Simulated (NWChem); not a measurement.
System meant: sulfolane (C4H8O2S); SMILES O=S1(=O)CCCC1

Input file for NWChem:

```
start job
memory heap 200 mb stack 900 mb global 1100 mb
geometry units angstroms noautoz
  O      1.211205     0.412165     1.530663
  S      0.000000     0.000000     0.802167
  O     -1.211205    -0.412165     1.530663
  C     -0.442666     1.288478    -0.438742
  C      0.101127     0.765813    -1.772883
  C     -0.101127    -0.765813    -1.772883
  C      0.442666    -1.288478    -0.438742
  H     -1.533560     1.359998    -0.433130
  H     -0.004817     2.230673    -0.103521
  H     -0.407756     1.240666    -2.617632
  H      1.169239     0.998906    -1.857460
  H      0.407756    -1.240666    -2.617632
  H     -1.169239    -0.998906    -1.857460
  H      0.004817    -2.230673    -0.103521
  H      1.533560    -1.359998    -0.433130
end
basis spherical
  O library def2-svp
  S library def2-svp
  C library def2-svp
  H library def2-svp
end
dft
  xc b3lyp
  iterations 4
  mulliken
end
task dft energy
```

End of the output:

```
    Atom       Charge   Shell Charges
 -----------   ------   -------------------------------------------------------
    1 O    8     8.53   1.98  0.99  0.73  2.70  2.10  0.03
    2 S   16    14.84   2.00  1.93  0.79  0.38  5.80  1.69  1.41  0.84
    3 O    8     8.53   1.98  0.99  0.73  2.70  2.10  0.03
    4 C    6     6.13   1.96  0.63  0.32  1.92  1.23  0.08
    5 C    6     6.04   1.96  0.59  0.30  1.92  1.18  0.09
    6 C    6     6.04   1.96  0.59  0.30  1.92  1.18  0.09
    7 C    6     6.13   1.96  0.63  0.32  1.92  1.23  0.08
    8 H    1     0.97   0.64  0.26  0.07
    9 H    1     0.96   0.63  0.26  0.07
   10 H    1     0.97   0.64  0.26  0.07
   11 H    1     0.97   0.65  0.26  0.07
   12 H    1     0.97   0.64  0.26  0.07
   13 H    1     0.97   0.65  0.26  0.07
   14 H    1     0.96   0.63  0.26  0.07
   15 H    1     0.97   0.64  0.26  0.07

 center of mass
 --------------
 x =  -0.00000000 y =  -0.00000000 z =   0.15747748

 moments of inertia (a.u.)
 ------------------
         978.341222277101          -0.000000000000           0.000000000000
          -0.000000000000         911.619335060324          -0.000000000000
           0.000000000000          -0.000000000000         492.573816209085

     Multipole analysis of the density
     ---------------------------------

     L   x y z        total         alpha         beta         nuclear
     -   - - -        -----         -----         ----         -------
     0   0 0 0     -0.000000    -32.000000    -32.000000     64.000000

     1   1 0 0      0.000000      0.000000      0.000000      0.000000
     1   0 1 0     -0.000000     -0.000000     -0.000000      0.000000
     1   0 0 1     -2.049580     -1.024790     -1.024790      0.000000

     2   2 0 0    -39.347618    -80.184028    -80.184028    121.020437
     2   1 1 0     -2.688833      1.816957      1.816957     -6.322748
     2   1 0 1      0.000000      0.000000      0.000000      0.000000
     2   0 2 0    -33.922988   -103.078841   -103.078841    172.234695
     2   0 1 1      0.000000      0.000000      0.000000     -0.000000
     2   0 0 2    -40.190892   -214.364181   -214.364181    388.537470

 ------------------------------------------------------------------------
 dft energy failed                                                                                  0
 ------------------------------------------------------------------------
 ------------------------------------------------------------------------
  current input line :
    31: task dft energy
 ------------------------------------------------------------------------
 ------------------------------------------------------------------------
 This type of error is most commonly associated with calculations not reaching convergence criteria
 ------------------------------------------------------------------------
 For more information see the NWChem manual at https://nwchemgit.github.io

0:dft energy failed:Received an Error in Communication
```

**Question.** What is wrong, and how is it mended?

**Answer.** The run did not converge; its last values are not results. Cause: the SCF was allowed too few iterations. This input runs:
```
start job
memory heap 200 mb stack 900 mb global 1100 mb
geometry units angstroms noautoz
  O      1.211205     0.412165     1.530663
  S      0.000000     0.000000     0.802167
  O     -1.211205    -0.412165     1.530663
  C     -0.442666     1.288478    -0.438742
  C      0.101127     0.765813    -1.772883
  C     -0.101127    -0.765813    -1.772883
  C      0.442666    -1.288478    -0.438742
  H     -1.533560     1.359998    -0.433130
  H     -0.004817     2.230673    -0.103521
  H     -0.407756     1.240666    -2.617632
  H      1.169239     0.998906    -1.857460
  H      0.407756    -1.240666    -2.617632
  H     -1.169239    -0.998906    -1.857460
  H      0.004817    -2.230673    -0.103521
  H      1.533560    -1.359998    -0.433130
end
basis spherical
  O library def2-svp
  S library def2-svp
  C library def2-svp
  H library def2-svp
end
dft
  xc b3lyp
  iterations 150
  mulliken
end
task dft energy
```
It converges to -705.46912 Ha (B3LYP/def2-SVP).
